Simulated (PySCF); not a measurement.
**CH₉N₂PSi: runs on many settings**

Which settings matter for CH₉N₂PSi (`C[Si](N)(N)P`)?

Computed with PySCF 2.14.0, with density-fitted response routines of our own, on a single molecule in the gas phase. Atoms are numbered from 0 throughout.

## (1) The starting structure

14 atoms, charge 0, multiplicity 1; geometry from: GFN2-xTB.

Bonds of the start (Å): C0–Si1 1.91, Si1–N2 1.73, Si1–N3 1.73, Si1–P4 2.27, C0–H5 1.08, C0–H6 1.09, C0–H7 1.09, N2–H8 1.01, N2–H9 1.01, N3–H10 1.01, N3–H11 1.01, P4–H12 1.38, P4–H13 1.38.

## (2) Nuclear shieldings: PBE0/pcSseg-1

Job settings and geometry (Å):

```
{"job": {"kind": "nmr", "xc": "PBE0", "basis": "pcSseg-1"}, "charge": 0, "multiplicity": 1}
C     -1.225142    -1.088502    -0.730111
Si    -0.011179     0.165231     0.036936
N     -0.534768     1.798416     0.241470
N      0.243897    -0.369201     1.664842
P      1.767709     0.365169    -1.360800
H     -2.125534    -1.166020    -0.130192
H     -0.787373    -2.079076    -0.802320
H     -1.511767    -0.784281    -1.731938
H     -1.354122     1.966682     0.801877
H     -0.531848     2.403167    -0.563571
H      0.800381     0.211952     2.271083
H      0.452912    -1.340497     1.829165
H      2.201322    -0.934164    -1.166138
H      2.614834     0.850651    -0.382469
```

With the program's defaults for keys left out, this is: GIAO PBE0/pcSseg-1 NMR shielding, non-relativistic, gas phase.

On the command line:

```console
$ OMP_NUM_THREADS=1 python probes_run.py task.json out
```

This one command runs all jobs of the session in turn.

The program printed:

```text
coarse grid: 12040 points
cycle   1  E = -783.3677379678  dE =  2.748e-01  |g| = 6.175e-01  |ddm| = 3.244e+00
cycle   2  E = -783.3205558701  dE =  4.718e-02  |g| = 7.773e-01  |ddm| = 1.197e+00
cycle   3  E = -783.4518206946  dE = -1.313e-01  |g| = 6.644e-02  |ddm| = 7.454e-01
cycle   4  E = -783.4528505690  dE = -1.030e-03  |g| = 2.480e-02  |ddm| = 1.028e-01
cycle   5  E = -783.4529901969  dE = -1.396e-04  |g| = 4.594e-03  |ddm| = 2.371e-02
cycle   6  E = -783.4529953992  dE = -5.202e-06  |g| = 1.785e-03  |ddm| = 7.487e-03
final grid: 105392 points
cycle   7  E = -783.4748677374  dE = -2.025e-05  |g| = 9.191e-03  |ddm| = 2.318e-02
cycle   8  E = -783.4748555940  dE =  1.214e-05  |g| = 1.184e-02  |ddm| = 1.846e-02
cycle   9  E = -783.4748870585  dE = -3.146e-05  |g| = 6.671e-04  |ddm| = 1.043e-02
cycle  10  E = -783.4748871486  dE = -9.006e-08  |g| = 2.058e-04  |ddm| = 7.652e-04
cycle  11  E = -783.4748871585  dE = -9.874e-09  |g| = 3.246e-05  |ddm| = 1.973e-04
cycle  12  E = -783.4748871587  dE = -2.337e-10  |g| = 7.144e-06  |ddm| = 4.456e-05
converged SCF energy = -783.4748871587

GIAO shielding tensors (ppm)
atom      isotropic    diamagn.    paramagn.     s11        s22        s33       span
  0 C      181.688     256.553     -74.864    173.337    176.266    195.462     22.124
  1 Si     347.125     879.690    -532.565    315.838    326.597    398.940     83.102
  2 N      240.962     318.564     -77.602    202.482    253.722    266.682     64.200
  3 N      229.887     319.196     -89.309    201.346    235.730    252.585     51.239
  4 P      585.849     968.735    -382.886    522.076    610.708    624.762    102.686
  5 H       31.494      31.512      -0.018     27.417     28.714     38.351     10.934
  6 H       31.646      32.232      -0.586     27.758     29.569     37.612      9.854
  7 H       31.654      31.576       0.079     27.632     29.488     37.842     10.210
  8 H       31.210      31.389      -0.179     24.052     26.788     42.791     18.739
  9 H       31.375      31.644      -0.269     23.898     28.294     41.934     18.036
 10 H       31.088      31.773      -0.685     24.433     27.245     41.587     17.154
 11 H       31.406      32.487      -1.082     24.703     27.979     41.536     16.833
 12 H       30.925      31.725      -0.800     26.363     28.367     38.045     11.682
 13 H       30.668      31.313      -0.645     25.996     27.854     38.154     12.158
```

Run time: 13 s. Hardware: 1 thread of Intel Xeon 6975P-C, shared host; peak memory 0.78 GiB.

The references, computed at this level on geometries of the same kind, shield at (ppm): ¹H TMS 31.72, ¹³C TMS 186.9, ²⁹Si TMS 349.2, ¹⁵N NH3 267.7, ³¹P H3PO4 318.4. Their shielding less the atom's gives the shift. The references are single molecules in the gas phase, so shifts against H2O, NH3, PH3, H3PO4 or CFCl3 are not on the usual liquid scales and can be off by tens of ppm. Atoms listed in one row are averaged.

```
           atoms                               environment  σ (ppm)  δ (ppm)  δ scaled to CDCl3
              C0                methyl carbon bonded to Si    181.7      5.2                3.2
        H12, H13     hydrogen on a phosphorus bonded to Si    30.80     0.92                  –
H8, H9, H10, H11       hydrogen on a nitrogen bonded to Si    31.27     0.45                  –
      H5, H6, H7  hydrogen on a methyl carbon bonded to Si    31.60     0.12               0.22
             Si1               silicon bonded to C, 2 N, P    347.1      2.0                  –
          N2, N3                nitrogen bonded to Si, 2 H    235.4     32.3                  –
              P4              phosphorus bonded to Si, 2 H    585.8   -267.5                  –
```

The scaled column applies a straight-line fit of computed shieldings to shifts measured in CDCl3 (root-mean-square error 0.16 ppm for H, 1.9 ppm for C).

The run also stored atomic charges by several schemes (e):

```
 atoms  Mulliken    IAO  Hirshfeld  ESP fit
    C0     -0.63  -0.75      -0.23    -0.50
   Si1      0.85   1.11       0.40     0.86
N2, N3     -0.62  -0.84      -0.32    -0.93
    P4     -0.26  -0.18      -0.06    -0.44
```

Mayer bond orders: C0–Si1 0.90, Si1–N2 1.06, Si1–N3 1.04, Si1–P4 0.96.

## (3) TDDFT and polarisability: PBE0/def2-SVPD

Same as in step 2 but for these lines:

```diff
@@ -1,2 +1,2 @@
-{"job": {"kind": "nmr", "xc": "PBE0", "basis": "pcSseg-1"}, "charge": 0, "multiplicity": 1}
+{"job": {"kind": "uv", "xc": "PBE0", "basis": "def2-SVPD", "nstates": 6, "ntriplets": 2}, "charge": 0, "multiplicity": 1}
 C     -1.225142    -1.088502    -0.730111
```

With the program's defaults for keys left out, this is: TDDFT PBE0/def2-SVPD, vertical, gas phase, core orbitals frozen in the response.

The program printed:

```text
coarse grid: 12040 points
cycle   1  E = -783.0661188991  dE =  2.347e-01  |g| = 5.882e-01  |ddm| = 4.655e+00
cycle   2  E = -783.0100691100  dE =  5.605e-02  |g| = 7.693e-01  |ddm| = 1.982e+00
cycle   3  E = -783.1459322992  dE = -1.359e-01  |g| = 7.048e-02  |ddm| = 1.044e+00
cycle   4  E = -783.1471958148  dE = -1.264e-03  |g| = 2.234e-02  |ddm| = 1.361e-01
cycle   5  E = -783.1473222486  dE = -1.264e-04  |g| = 4.954e-03  |ddm| = 3.534e-02
cycle   6  E = -783.1473293595  dE = -7.111e-06  |g| = 1.161e-03  |ddm| = 1.180e-02
final grid: 105392 points
cycle   7  E = -783.2297317539  dE = -2.091e-05  |g| = 8.709e-03  |ddm| = 9.838e-02
cycle   8  E = -783.2297181168  dE =  1.364e-05  |g| = 1.161e-02  |ddm| = 2.570e-02
cycle   9  E = -783.2297501669  dE = -3.205e-05  |g| = 7.125e-04  |ddm| = 1.414e-02
cycle  10  E = -783.2297502905  dE = -1.235e-07  |g| = 1.577e-04  |ddm| = 1.151e-03
cycle  11  E = -783.2297502967  dE = -6.199e-09  |g| = 3.578e-05  |ddm| = 2.959e-04
cycle  12  E = -783.2297502970  dE = -3.790e-10  |g| = 8.038e-06  |ddm| = 7.841e-05
converged SCF energy = -783.2297502970

Static polarisability (au): isotropic 83.389, principal 75.699 79.947 94.521

Singlet excitations
state   eV       nm        f      main configurations
  1   5.7883    214.2   0.02490   H->L 0.97
  2   6.1564    201.4   0.01356   H->L+1 0.94
  3   6.5185    190.2   0.03276   H-1->L 0.87
  4   6.7764    183.0   0.05605   H->L+2 0.67, H->L+3 0.10
  5   7.0687    175.4   0.21855   H->L+3 0.80, H->L+2 0.12
  6   7.1212    174.1   0.03626   H->L+4 0.60, H->L+5 0.14, H-1->L+1 0.09

Triplet excitations (Tamm-Dancoff, eV): 5.4412 5.5830
```

Wall time 15 s (1 thread of Intel Xeon 6975P-C, shared host); peak memory 0.67 GiB.

The orbitals next to the gap, with their largest atomic shares:

```
orbital     eV                       atoms
 HOMO−3  -8.87  P4 23 %, Si1 16 %, N3 13 %
 HOMO−2  -8.24  P4 36 %, N3 29 %, Si1 13 %
 HOMO−1  -7.48    N2 57 %, Si1 9 %, N3 8 %
   HOMO  -6.62   P4 45 %, N3 26 %, Si1 8 %
   LUMO   0.26   Si1 27 %, P4 12 %, C0 7 %
 LUMO+1   0.87  P4 40 %, H13 12 %, Si1 9 %
 LUMO+2   1.20  P4 34 %, Si1 14 %, N3 12 %
```

With each of the 6 states as a Gaussian band of 0.4 eV half-width at 1/e, the curve within the window shown has maxima at 176 nm (ε 12,000) L/(mol cm). Beyond the last state computed it falls off for lack of states. The curve at chosen wavelengths:

```
 nm  ε (L/mol/cm)
167          5084
170          8206
173         10800
176         11925
178         11727
181         10337
184          8312
187          6303
190          4652
193          3437
195          2847
198          2228
201          1853
204          1644
207          1527
210          1441
212          1378
215          1258
218          1100
221           916
224           723
227           542
229           435
232           300
235           198
238           125
```

Further results of this job:

```
           property  computed
  dipole moment (D)      1.25
polarisability (Å³)     12.36
 HOMO–LUMO gap (eV)      6.88
      −ε(HOMO) (eV)      6.62
```

## (4) Indirect couplings: revPBE/def2-SVP

Same as in step 3 but for these lines:

```diff
@@ -1,2 +1,2 @@
-{"job": {"kind": "uv", "xc": "PBE0", "basis": "def2-SVPD", "nstates": 6, "ntriplets": 2}, "charge": 0, "multiplicity": 1}
+{"job": {"kind": "j", "xc": "revPBE", "basis": "def2-SVP", "scf": {"level_shift": 0.1}, "grid": 4}, "charge": 0, "multiplicity": 1}
 C     -1.225142    -1.088502    -0.730111
```

Method: revPBE/def2-SVP indirect spin-spin coupling, non-relativistic, gas phase.

The program printed:

```text
final grid: 283728 points
cycle   1  E = -783.3429930011  dE =  2.166e-01  |g| = 6.736e-01  |ddm| = 3.555e+00
cycle   2  E = -783.2659132272  dE =  7.708e-02  |g| = 9.039e-01  |ddm| = 1.579e+00
cycle   3  E = -783.4466384534  dE = -1.807e-01  |g| = 1.147e-01  |ddm| = 7.231e-01
cycle   4  E = -783.4503276270  dE = -3.689e-03  |g| = 2.404e-02  |ddm| = 1.642e-01
cycle   5  E = -783.4504567500  dE = -1.291e-04  |g| = 6.702e-03  |ddm| = 3.432e-02
cycle   6  E = -783.4504701300  dE = -1.338e-05  |g| = 1.789e-03  |ddm| = 1.217e-02
cycle   7  E = -783.4504708336  dE = -7.036e-07  |g| = 5.567e-04  |ddm| = 1.907e-03
cycle   8  E = -783.4504709053  dE = -7.166e-08  |g| = 1.559e-04  |ddm| = 5.863e-04
cycle   9  E = -783.4504709106  dE = -5.303e-09  |g| = 4.445e-05  |ddm| = 1.808e-04
cycle  10  E = -783.4504709111  dE = -4.584e-10  |g| = 1.048e-05  |ddm| = 5.197e-05
level shift removed, Fock matrix diagonalised once more
converged SCF energy = -783.4504709111

Indirect spin-spin couplings (Hz)
  i      j    bonds     total        FC       PSO       DSO        SD
  0 C    1 Si   1    -68.283   -68.923     1.693    -0.112    -0.941
  0 C    2 N    2     -0.331    -0.343     0.072     0.018    -0.078
  0 C    3 N    2    -11.064   -11.187     0.107     0.003     0.012
  0 C    4 P    2     21.539    22.291    -0.498    -0.019    -0.236
  0 C    5 H    1    159.180   157.132     1.335     0.712         -
  0 C    6 H    1    156.057   153.920     1.418     0.720         -
  0 C    7 H    1    156.788   154.703     1.373     0.712         -
  0 C    8 H    3     -0.114    -0.054     0.061    -0.121         -
  0 C    9 H    3     -0.984    -0.874     0.100    -0.210         -
  0 C   10 H    3      5.828     6.087     0.258    -0.518         -
  0 C   11 H    3     -0.265    -0.290    -0.003     0.028         -
  0 C   12 H    3     -0.234    -0.276    -0.015     0.057         -
  0 C   13 H    3      2.859     3.155     0.071    -0.368         -
  1 Si   2 N    1     20.441    22.441    -2.284     0.048     0.236
  1 Si   3 N    1     17.286    19.521    -2.448     0.047     0.165
  1 Si   4 P    1     27.568    26.569     6.891    -0.108    -5.785
  1 Si   5 H    2      5.462     5.324     0.209     0.022    -0.092
  1 Si   6 H    2      3.899     3.898     0.137     0.021    -0.158
  1 Si   7 H    2      4.382     4.345     0.168     0.011    -0.143
  1 Si   8 H    2      0.582    -0.338     0.658     0.255     0.007
  1 Si   9 H    2     -2.292    -3.073     0.600     0.243    -0.062
  1 Si  10 H    2      1.415     0.445     0.721     0.248     0.001
  1 Si  11 H    2     -1.807    -2.694     0.687     0.254    -0.053
  1 Si  12 H    2      5.628     5.549     0.224    -0.069    -0.074
  1 Si  13 H    2      6.119     5.988     0.255    -0.064    -0.060
  2 N    3 N    2      8.455     8.533    -0.068    -0.001    -0.009
  2 N    4 P    2    -17.264   -17.670     0.344     0.004     0.057
  2 N    5 H    3     -0.186    -0.209    -0.006     0.039    -0.010
  2 N    6 H    3     -1.240    -1.377    -0.039     0.183    -0.007
  2 N    7 H    3      0.106     0.097    -0.001     0.039    -0.029
  2 N    8 H    1    -87.458   -84.093    -2.771    -0.346    -0.249
  2 N    9 H    1    -87.518   -84.110    -2.808    -0.347    -0.254
  2 N   10 H    3     -0.061    -0.051     0.015    -0.017    -0.008
  2 N   11 H    3     -5.826    -5.961    -0.103     0.234     0.003
  2 N   12 H    3     -3.661    -3.816    -0.019     0.172     0.002
  2 N   13 H    3     -0.302    -0.306     0.011    -0.012     0.004
  3 N    4 P    2      0.325     0.365     0.743     0.029    -0.812
  3 N    5 H    3     -0.484    -0.486     0.014    -0.017     0.005
  3 N    6 H    3      0.601     0.596    -0.020     0.008     0.017
  3 N    7 H    3     -4.182    -4.282    -0.064     0.173    -0.009
  3 N    8 H    3      0.048     0.052    -0.001     0.005    -0.007
  3 N    9 H    3     -5.391    -5.518    -0.102     0.231    -0.003
  3 N   10 H    1    -87.364   -84.050    -2.722    -0.342    -0.250
  3 N   11 H    1    -86.715   -83.252    -2.851    -0.339    -0.272
  3 N   12 H    3     -0.122    -0.127     0.017    -0.005    -0.006
  3 N   13 H    3     -0.456    -0.450     0.022    -0.030     0.001
  4 P    5 H    3      8.983     9.071     0.273    -0.534     0.173
  4 P    6 H    3     -1.349    -1.248     0.133    -0.039    -0.194
  4 P    7 H    3      1.342     1.415     0.063     0.028    -0.164
  4 P    8 H    3     13.190    13.482     0.364    -0.718     0.062
  4 P    9 H    3      0.965     0.906     0.110     0.132    -0.183
  4 P   10 H    3     -0.147     0.163     0.059    -0.232    -0.136
  4 P   11 H    3     -0.625    -0.297     0.024    -0.295    -0.058
  4 P   12 H    1    154.592   147.102     7.238     0.475    -0.223
  4 P   13 H    1    153.635   146.564     6.875     0.477    -0.281
  5 H    6 H    2    -12.218   -12.169     2.298    -2.348         -
  5 H    7 H    2    -11.929   -11.852     2.310    -2.387         -
  5 H    9 H    4     -0.383     0.026     0.618    -1.026         -
  5 H   10 H    4     -0.733    -0.135     1.013    -1.611         -
  5 H   12 H    4     -0.351     0.038     0.617    -1.005         -
  5 H   13 H    4      0.996     1.855     0.643    -1.501         -
  6 H    7 H    2    -12.483   -12.481     2.304    -2.306         -
  6 H    8 H    4     -0.962    -0.282     0.828    -1.509         -
  6 H    9 H    4     -1.024    -0.281     0.841    -1.583         -
  6 H   10 H    4     -0.818    -0.165     1.065    -1.717         -
  6 H   11 H    4      0.584     0.185    -0.552     0.951         -
  6 H   12 H    4      0.983     0.367    -0.487     1.103         -
  6 H   13 H    4     -0.730     0.021     0.370    -1.120         -
  7 H    8 H    4     -0.267    -0.012     0.388    -0.643         -
  7 H   10 H    4      1.222     2.149     1.119    -2.046         -
  7 H   11 H    4     -0.557     0.019     0.875    -1.451         -
  7 H   13 H    4     -0.696     0.307     0.493    -1.497         -
  8 H    9 H    2     -6.126    -6.414     4.818    -4.529         -
  8 H   11 H    4     -0.902    -0.194     1.138    -1.846         -
  8 H   12 H    4      1.153     2.204     0.837    -1.888         -
  8 H   13 H    4     -0.976    -0.445     0.854    -1.386         -
  9 H   10 H    4     -0.814    -0.175     1.075    -1.714         -
  9 H   11 H    4      1.248     2.339     1.409    -2.500         -
  9 H   12 H    4     -0.969     0.197     0.526    -1.691         -
 10 H   11 H    2     -6.121    -6.418     4.811    -4.514         -
 10 H   12 H    4     -0.237    -0.064     0.280    -0.452         -
 10 H   13 H    4      0.498    -0.065    -0.453     1.017         -
 11 H   12 H    4      0.340    -0.023    -0.280     0.643         -
 12 H   13 H    2    -12.587   -12.700     0.802    -0.689         -
```

Wall time 20 s (1 thread of Intel Xeon 6975P-C, shared host); peak memory 0.48 GiB.

The basis is not made for couplings: without tight functions at the nuclei these values are rough.

Couplings of 1 Hz or more over one to four bonds, nine at most for each number, with means over like pairs (isotopes 13C, 1H, 15N, 31P, 29Si):

```
   pair  bonds  J (Hz)  Fermi contact (Hz)
  C0–H5      1   157.3               155.3
 P4–H12      1   154.1               146.8
  N2–H8      1   -87.3               -83.9
 C0–Si1      1   -68.3               -68.9
 Si1–P4      1    27.6                26.6
 Si1–N2      1    18.9                21.0
  C0–P4      2    21.5                22.3
H12–H13      2   -12.6               -12.7
  H5–H6      2   -12.2               -12.2
  N2–P4      2    -8.5                -8.7
  N2–N3      2     8.5                 8.5
  H8–H9      2    -6.1                -6.4
Si1–H12      2     5.9                 5.8
  C0–N2      2    -5.7                -5.8
 Si1–H5      2     4.6                 4.5
  P4–H8      3     3.3                 3.6
  P4–H5      3     3.0                 3.1
 N2–H10      3    -2.8                -2.9
 C0–H12      3     1.3                 1.4
 N2–H12      3    -1.1                -1.2
  C0–H8      3     1.1                 1.2
```

Means hide unlike values in this fixed geometry: N2–P4 from -17.3 to 0.3 Hz; C0–N2 from -11.1 to -0.3 Hz; P4–H8 from -0.6 to 13.2 Hz. They hold only if the pairs exchange fast.

The spin-dipole term was solved for some atoms only; pairs without it lack that part.

Quadrupole couplings from the field gradients of the same density:

```
atom  isotope  eQq/h (MHz)     η
  N2      14N       -4.174  0.34
  N3      14N       -4.082  0.37
```

Shifts (PBE0/pcSseg-1, unscaled) and these couplings together give the proton spectrum at 500 MHz below.

¹H NMR δ 0.92 (d, J = 154.1 Hz, 2H), 0.45 (br s, 4H), 0.12 (d, J = 3.0 Hz, 3H). The letters are first-order; like nuclei with unlike couplings give more lines.

(Continued in part 2 of 2.)
